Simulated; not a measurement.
# TiSO: the cost of one run

Program: an electronic-structure code. Level of theory: DFT PBE+D3(BJ), scalar-relativistic, plane waves, PAW. These are calculated values, not measurements.

## Step 1: Starting point

The structure is trigonal, space group P3m1 (No. 156). The conventional cell has a = 3.157 Å, b = 3.157 Å, c = 32.000 Å, α = 90.00°, β = 90.00°, γ = 120.00°. Around Ti (site symmetry 3m) lie 3 O at 2.35 Å and 3 S at 2.35 Å. O (site symmetry 3m) is surrounded by 3 Ti at 2.35 Å. S (site symmetry 3m) is surrounded by 3 Ti at 2.35 Å.

Structure file:

```
Ti O S
1.0
     3.15685    0.00000    0.00000
    -1.57842    2.73391    0.00000
     0.00000    0.00000   32.00000
Ti O S
1 1 1
Direct
  0.00000 0.00000 0.50000
  0.33333 0.66667 0.54631
  0.33333 0.66667 0.45369
```

## Step 2: Probe: one point at the start

Along c the cell is not periodic, so the sheet has no images above or below.

The input, input.yaml:

```yaml
crystal:
  lattice:
    - [3.1568456, 0.0, 0.0]
    - [-1.5784228, 2.7339084854, 0.0]
    - [0.0, 0.0, 32.0]
  atoms:
    - { symbol: Ti, position: [0.0, 0.0, 0.5], spin: 1.0 }
    - { symbol: O, position: [0.3333333333, 0.6666666667, 0.5463080538] }
    - { symbol: S, position: [0.3333333333, 0.6666666667, 0.4536919462] }
  periodic: [true, true, false]
basis:
  ecutwfc: 420
kpoints:
  mp_grid: { grid: [6, 6, 1] }
hamiltonian:
  xc: pbe
  dispersion: d3bj
scf:
  occupations: { method: gaussian, width: 0.1 }
  lower_state_search: "off"
output:
  forces: true
  stress: true
  eigenvalues: true
  populations: true
magnetization:
  spin_polarized: true
```

The run is started by

```bash
$ dft run input.yaml --threads 2 --pin off --max-ram 6144MiB --backend cpu --events-out ev --progress --plain --runs-dir out
```

What time and memory should one allow on 2 threads of an Arm CPU, shared host?

About 8.7 s, with a peak of 0.5 GiB.
